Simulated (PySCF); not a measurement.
# C6N6Ni ([Ni(CN)6]3-): the cost of one run

Programs: PySCF 2.14.0, with routines of our own; each step states its level. All values are computed. Atoms count from 0.

## 1. The system as given

13 atoms, charge -3, states of the metal's open shell are computed; geometry from: model geometry, bond lengths from ionic radii.

## 2. Ligand-field states: state-averaged CASSCF in water

Job settings and geometry (Å):

```
{"job": {"kind": "lf", "basis": {"metal": "x2c-TZVPall", "ligand": "x2c-SVPall"}, "nevpt": true, "solvent": "water"}, "charge": -3, "metal": "Ni", "open_shell": "d7"}
Ni     0.000000     0.000000     0.000000
C      1.385929    -0.800167     1.131607
N      2.209708    -1.275776     1.804220
C      0.000000     1.600333     1.131607
N      0.000000     2.551551     1.804220
C     -1.385929    -0.800167     1.131607
N     -2.209708    -1.275776     1.804220
C      1.385929     0.800167    -1.131607
N      2.209708     1.275776    -1.804220
C     -1.385929     0.800167    -1.131607
N     -2.209708     1.275776    -1.804220
C     -0.000000    -1.600333    -1.131607
N     -0.000000    -2.551551    -1.804220
```

Method: state-averaged CASSCF of the metal d shell, SC-NEVPT2 on the averaged canonical orbitals, state-interaction spin-orbit coupling.

On the command line:

```console
> OMP_NUM_THREADS=1 python lf_run.py task.json out
```

One launch serves the whole session: the jobs run in the order shown.

Q: Estimate the wall time and peak memory of this first job on 1 thread of Arm Neoverse V1, shared host.

About 45 s, with a peak of 0.61 GiB.
